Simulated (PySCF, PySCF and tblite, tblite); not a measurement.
# C7H9S+: a path driven as rotation about a bond, and NMR exchange, part 2 of 2

PySCF and tblite. Atoms count from 0. The steps go on from the part before.

## (7) Shieldings, saddle of leg 1: CAM-B3LYP/pcSseg-1

What the job is given:

```
{"job": {"kind": "nmr", "xc": "CAM-B3LYP", "basis": "pcSseg-1", "pop": false}, "charge": 1, "multiplicity": 1}
C      4.298370    -0.737422    -0.534524
C      3.231404    -0.222983    -0.349590
C      1.954208     0.401054    -0.108759
C      1.040340    -0.282747     0.768844
C     -0.162506     0.310465     1.276925
C     -1.381190     0.307977     0.727794
S     -1.717249    -0.399144    -0.830827
C     -3.499469    -0.126924    -0.944454
H      5.240360    -1.173824    -0.700678
H      1.409811     0.468128    -1.074706
H      2.072329     1.463682     0.153768
H      1.282924    -1.296957     1.078927
H     -0.025772     0.772532     2.254423
H     -2.219252     0.763869     1.229738
H     -3.709533     0.937925    -0.901107
H     -3.814204    -0.525861    -1.904340
H     -4.000571    -0.659771    -0.141432
```

Output:

```text
coarse grid: 14808 points
cycle   1  E = -669.5580068022  dE =  1.579e+00  |g| = 5.098e-01  |ddm| = 3.961e+00
cycle   2  E = -669.5061967835  dE =  5.181e-02  |g| = 6.963e-01  |ddm| = 1.330e+00
cycle   3  E = -669.6386482324  dE = -1.325e-01  |g| = 9.924e-02  |ddm| = 6.901e-01
cycle   4  E = -669.6406373617  dE = -1.989e-03  |g| = 6.045e-02  |ddm| = 1.255e-01
cycle   5  E = -669.6415033844  dE = -8.660e-04  |g| = 1.244e-02  |ddm| = 5.219e-02
cycle   6  E = -669.6415709675  dE = -6.758e-05  |g| = 6.512e-03  |ddm| = 1.837e-02
cycle   7  E = -669.6415916510  dE = -2.068e-05  |g| = 2.387e-03  |ddm| = 9.378e-03
cycle   8  E = -669.6415985609  dE = -6.910e-06  |g| = 1.144e-03  |ddm| = 6.600e-03
final grid: 138552 points
cycle   9  E = -669.7095281263  dE = -3.093e-05  |g| = 3.650e-03  |ddm| = 2.493e-02
cycle  10  E = -669.7095294124  dE = -1.286e-06  |g| = 3.119e-03  |ddm| = 6.004e-03
cycle  11  E = -669.7095317418  dE = -2.329e-06  |g| = 6.790e-04  |ddm| = 2.366e-03
cycle  12  E = -669.7095318630  dE = -1.211e-07  |g| = 2.460e-04  |ddm| = 6.677e-04
cycle  13  E = -669.7095318982  dE = -3.521e-08  |g| = 1.223e-04  |ddm| = 4.553e-04
cycle  14  E = -669.7095319122  dE = -1.400e-08  |g| = 5.004e-05  |ddm| = 2.750e-04
cycle  15  E = -669.7095319223  dE = -1.016e-08  |g| = 3.856e-05  |ddm| = 3.060e-04
cycle  16  E = -669.7095319294  dE = -7.052e-09  |g| = 2.572e-05  |ddm| = 2.908e-04
cycle  17  E = -669.7095319347  dE = -5.346e-09  |g| = 1.823e-05  |ddm| = 2.948e-04
cycle  18  E = -669.7095319393  dE = -4.590e-09  |g| = 1.176e-05  |ddm| = 3.957e-04
cycle  19  E = -669.7095319409  dE = -1.543e-09  |g| = 5.362e-06  |ddm| = 3.026e-04
cycle  20  E = -669.7095319410  dE = -1.328e-10  |g| = 1.655e-06  |ddm| = 1.009e-04
converged SCF energy = -669.7095319410

GIAO shielding tensors (ppm)
atom      isotropic    diamagn.    paramagn.     s11        s22        s33       span
  0 C       82.010     254.786    -172.777     11.932     18.469    215.628    203.697
  1 C      109.501     256.931    -147.430     12.795     22.480    293.229    280.434
  2 C      106.454     252.989    -146.535     27.700    137.412    154.249    126.549
  3 C     -228.017     259.082    -487.100   -511.184   -303.742    130.873    642.057
  4 C       10.832     261.995    -251.163   -133.522     70.694     95.324    228.845
  5 C       48.171     260.152    -211.981    -20.448     29.262    135.699    156.147
  6 S      535.173    1060.184    -525.011    362.580    556.948    685.992    323.412
  7 C      161.730     249.226     -87.496    136.208    155.657    193.325     57.117
  8 H       28.223      31.768      -3.545     24.059     24.293     36.317     12.259
  9 H       26.218      28.469      -2.250     20.325     26.703     31.627     11.303
 10 H       25.821      25.003       0.818     20.647     27.141     29.676      9.030
 11 H       17.614      30.502     -12.888      6.459     21.613     24.769     18.310
 12 H       25.012      29.056      -4.044     21.075     24.578     29.382      8.307
 13 H       25.198      31.715      -6.516     22.758     23.574     29.263      6.505
 14 H       28.977      28.448       0.529     23.734     27.043     36.155     12.420
 15 H       29.252      27.410       1.843     24.368     26.115     37.275     12.908
 16 H       28.793      27.840       0.952     23.676     26.994     35.709     12.033
```

Wall time 1.8 min (1 thread of Intel Xeon at 2.50GHz, shared host); peak memory 0.95 GiB.

This run: HOMO -12.03 eV, LUMO -8.17 eV.

## (8) Shieldings, end: CAM-B3LYP/pcSseg-1

What the job is given:

```
{"job": {"kind": "nmr", "xc": "CAM-B3LYP", "basis": "pcSseg-1", "pop": false}, "charge": 1, "multiplicity": 1}
C      4.139320    -1.228027    -0.274382
C      3.341799    -0.399149     0.058376
C      2.367429     0.591493     0.461924
C      0.977317     0.220818     0.175188
C     -0.105016     0.855941     0.713747
C     -1.434702     0.518703     0.446411
S     -1.943438    -0.715423    -0.566145
C     -3.743294    -0.599172    -0.427009
H      4.852725    -1.947101    -0.551419
H      2.589450     1.524348    -0.081557
H      2.498744     0.846224     1.520879
H      0.819852    -0.604736    -0.509929
H      0.053882     1.677454     1.401198
H     -2.210176     1.094042     0.935583
H     -4.079811     0.369408    -0.785582
H     -4.159256    -1.384372    -1.052290
H     -4.044225    -0.756234     0.604820
```

Output:

```text
coarse grid: 14808 points
cycle   1  E = -669.6525029813  dE =  1.554e+00  |g| = 4.190e-01  |ddm| = 3.979e+00
cycle   2  E = -669.6670900977  dE = -1.459e-02  |g| = 3.957e-01  |ddm| = 9.951e-01
cycle   3  E = -669.7051607085  dE = -3.807e-02  |g| = 9.734e-02  |ddm| = 3.997e-01
cycle   4  E = -669.7070967688  dE = -1.936e-03  |g| = 4.596e-02  |ddm| = 1.111e-01
cycle   5  E = -669.7075692824  dE = -4.725e-04  |g| = 1.278e-02  |ddm| = 4.324e-02
cycle   6  E = -669.7076073543  dE = -3.807e-05  |g| = 3.784e-03  |ddm| = 1.308e-02
cycle   7  E = -669.7076115288  dE = -4.174e-06  |g| = 1.204e-03  |ddm| = 4.723e-03
final grid: 138552 points
cycle   8  E = -669.7757755496  dE = -2.989e-05  |g| = 3.894e-03  |ddm| = 2.476e-02
cycle   9  E = -669.7757764455  dE = -8.959e-07  |g| = 3.479e-03  |ddm| = 6.253e-03
cycle  10  E = -669.7757793621  dE = -2.917e-06  |g| = 6.187e-04  |ddm| = 2.958e-03
cycle  11  E = -669.7757794517  dE = -8.965e-08  |g| = 1.678e-04  |ddm| = 7.572e-04
cycle  12  E = -669.7757794591  dE = -7.353e-09  |g| = 7.799e-05  |ddm| = 2.142e-04
cycle  13  E = -669.7757794608  dE = -1.653e-09  |g| = 1.771e-05  |ddm| = 8.885e-05
cycle  14  E = -669.7757794609  dE = -1.357e-10  |g| = 1.175e-05  |ddm| = 2.782e-05
converged SCF energy = -669.7757794609

GIAO shielding tensors (ppm)
atom      isotropic    diamagn.    paramagn.     s11        s22        s33       span
  0 C       97.697     256.303    -158.605     19.396     23.339    250.356    230.959
  1 C      107.660     258.205    -150.545      7.365     18.955    296.660    289.295
  2 C      154.325     251.490     -97.165    137.417    154.958    170.602     33.185
  3 C      -27.248     260.413    -287.661   -146.616    -77.889    142.762    289.378
  4 C       45.967     256.276    -210.310    -58.419     39.611    156.708    215.127
  5 C      -51.074     263.718    -314.793   -214.250    -73.814    134.841    349.091
  6 S      201.263    1060.130    -858.867   -188.220    310.023    481.985    670.206
  7 C      158.388     249.884     -91.497    138.161    147.681    189.321     51.160
  8 H       29.438      32.580      -3.143     24.363     24.621     39.329     14.965
  9 H       27.503      24.631       2.872     22.008     27.770     32.730     10.722
 10 H       27.606      25.624       1.982     22.284     28.161     32.372     10.088
 11 H       22.156      34.720     -12.564     15.171     21.117     30.179     15.008
 12 H       24.404      32.071      -7.667     22.382     22.687     28.143      5.761
 13 H       21.825      31.982     -10.157     15.017     21.283     29.175     14.158
 14 H       28.380      27.539       0.841     23.707     26.486     34.947     11.240
 15 H       28.423      26.657       1.766     23.798     25.746     35.725     11.927
 16 H       28.403      27.614       0.789     23.717     26.542     34.949     11.232
```

It took 93 s on 1 thread of Intel Xeon at 2.50GHz, shared host; peak memory 1 GiB.

In short: HOMO -12.60 eV, LUMO -7.25 eV.

## (9) The path in numbers

What the job is given:

```
{"job": {"smiles": "C#CC[CH+]/C=C\\SC", "charge": 1, "mult": 1, "motion": "rotation", "what": "allyl or dienyl ion", "atoms": [4, 3], "drives": [{"terms": [["t", [5, 4, 3, 2], 0.25], ["t", [5, 4, 3, 11], 0.25], ["t", [12, 4, 3, 2], 0.25], ["t", [12, 4, 3, 11], 0.25]], "by": 180, "n": 12}], "study": "path", "level": {"kind": "nmr", "xc": "CAM-B3LYP", "basis": "pcSseg-1"}, "fields": [80, 250, 600], "first": 2, "seed": 231, "kind": "path"}, "charge": 1, "multiplicity": 1}
C      4.127194    -0.406275    -0.577928
C      2.948670    -0.293902    -0.397746
C      1.527329    -0.156812    -0.167095
C      1.151305    -0.060266     1.246302
C     -0.126134     0.079609     1.720364
C     -1.292943     0.156190     0.960304
S     -1.395446     0.091880    -0.714033
C     -3.174099     0.248746    -0.991427
H      5.158952    -0.505433    -0.747950
H      1.000121    -1.005694    -0.632774
H      1.154074     0.726146    -0.711651
H      1.956270    -0.103934     1.969157
H     -0.260403     0.138868     2.792114
H     -2.230060     0.268310     1.489597
H     -3.532384     1.181763    -0.565736
H     -3.329453     0.252836    -2.066900
H     -3.689991    -0.600002    -0.550959
```

Output:

```text
stationary points (kcal/mol above the start)
  n  kind          group   xTB      DFT    lowest mode
  0  minimum      Cs       0.00     0.00      48.0
  1  saddle       C1      32.50    40.51   -1714.4
  2  minimum      C1      -0.33    -0.81      25.7

GFN2-xTB energies: T/K, barrier G, reaction G (kcal/mol), k forward, k back (1/s)
 150.00    29.44    -0.86   8.05e-31   2.22e-32
 200.00    29.39    -0.95   6.36e-20   2.91e-21
 250.00    29.34    -1.04   2.32e-13   1.44e-14
 298.15    29.30    -1.12   4.17e-09   3.15e-10
 350.00    29.24    -1.20      8e-06   7.08e-07
 400.00    29.20    -1.28    0.00187   0.000185
 500.00    29.10    -1.43       3.97      0.469

CAM-B3LYP/pcSseg-1 + D3(BJ) energies: T/K, barrier G, reaction G (kcal/mol), k forward, k back (1/s)
 150.00    37.45    -1.35   1.71e-42   9.35e-45
 200.00    37.40    -1.43   1.12e-28   1.52e-30
 250.00    37.36    -1.52    2.3e-20    5.4e-22
 298.15    37.31    -1.60   5.59e-15   1.87e-16
 350.00    37.26    -1.69   7.96e-11   3.51e-12
 400.00    37.21    -1.77   7.83e-08   4.24e-09
 500.00    37.11    -1.92    0.00125   9.09e-05
```

Barriers by level (kcal/mol; entropies in cal/(mol K)). Zero-point and thermal terms come from xTB in every row. ΔG‡ leaves symmetry out; the rate counts equivalent paths (a factor of 2); effective ΔG‡, where given, is the barrier that would give that rate by Eyring's equation alone:

```tsv
level	ΔE‡	with zero-point	ΔH‡	ΔS‡	ΔG‡ (298 K)	ΔE of reaction	k at 298 K (1/s)	effective ΔG‡
GFN2-xTB	32.50	29.56	29.74	1.5	29.30	-0.33	4.2e-09	28.89
CAM-B3LYP/pcSseg-1 + D3(BJ)	40.51	37.57	37.75	1.5	37.31	-0.81	5.6e-15	36.90
```

Sites that the driver pairs across this motion, and where their lines would merge (no couplings; faster rotations or exchange between molecules can average them sooner):

```tsv
nucleus	sites: shielding (ppm)	proton frequency (MHz)	spread (Hz)	coalescence (K)	lines at 298 K
¹³C	C5: -42.6; C5 (end): -51.1	600	1280	800	–
¹³C	C2: 146.3; C2 (end): 154.3	600	1209	798	–
¹³C	C3: -35.0; C3 (end): -27.2	600	1164	797	–
¹³C	C7: 155.6; C7 (end): 158.4	600	419	765	–
¹³C	C0: 95.3; C0 (end): 97.7	600	356	760	–
¹H	H9, H10: 28.07; H9 (end): 27.50; H10 (end): 27.61	600	340	786	3
¹H	H12: 23.86; H12 (end): 24.40	600	330	758	–
¹H	H8: 29.21; H8 (end): 29.44	600	137	732	–
```

Rows that set an atom against itself at the end compare its shielding in the two forms.

## (10) What came out

What follows sums up all 2 parts.

```
                               quantity                               value
  barrier (CAM-B3LYP/pcSseg-1 + D3(BJ))  ΔE‡ 40.5, ΔG‡(298 K) 37.3 kcal/mol
                     barrier (GFN2-xTB)                   ΔE‡ 32.5 kcal/mol
                          rate at 298 K                         5.6e-15 s⁻¹
                        end of the path        -0.8 kcal/mol from the start
                   coalescence of ¹H H9                    786 K at 600 MHz
stages that failed or stayed incomplete                                   1
```

The barrier is 40.5 kcal/mol at the DFT level (xTB: 32.5); with thermal terms and the count of paths the DFT value gives a rate of 5.6e-15 s⁻¹ at 298 K. An error of 1.4 kcal/mol changes that rate tenfold. The ¹H lines of H9 and its partners, 340 Hz apart at 600 MHz, merge at 786 K, so by this path alone the exchange at 298 K is slow for them; other paths were not followed. A twisted double bond can be a diradical, which a closed-shell calculation places too high.
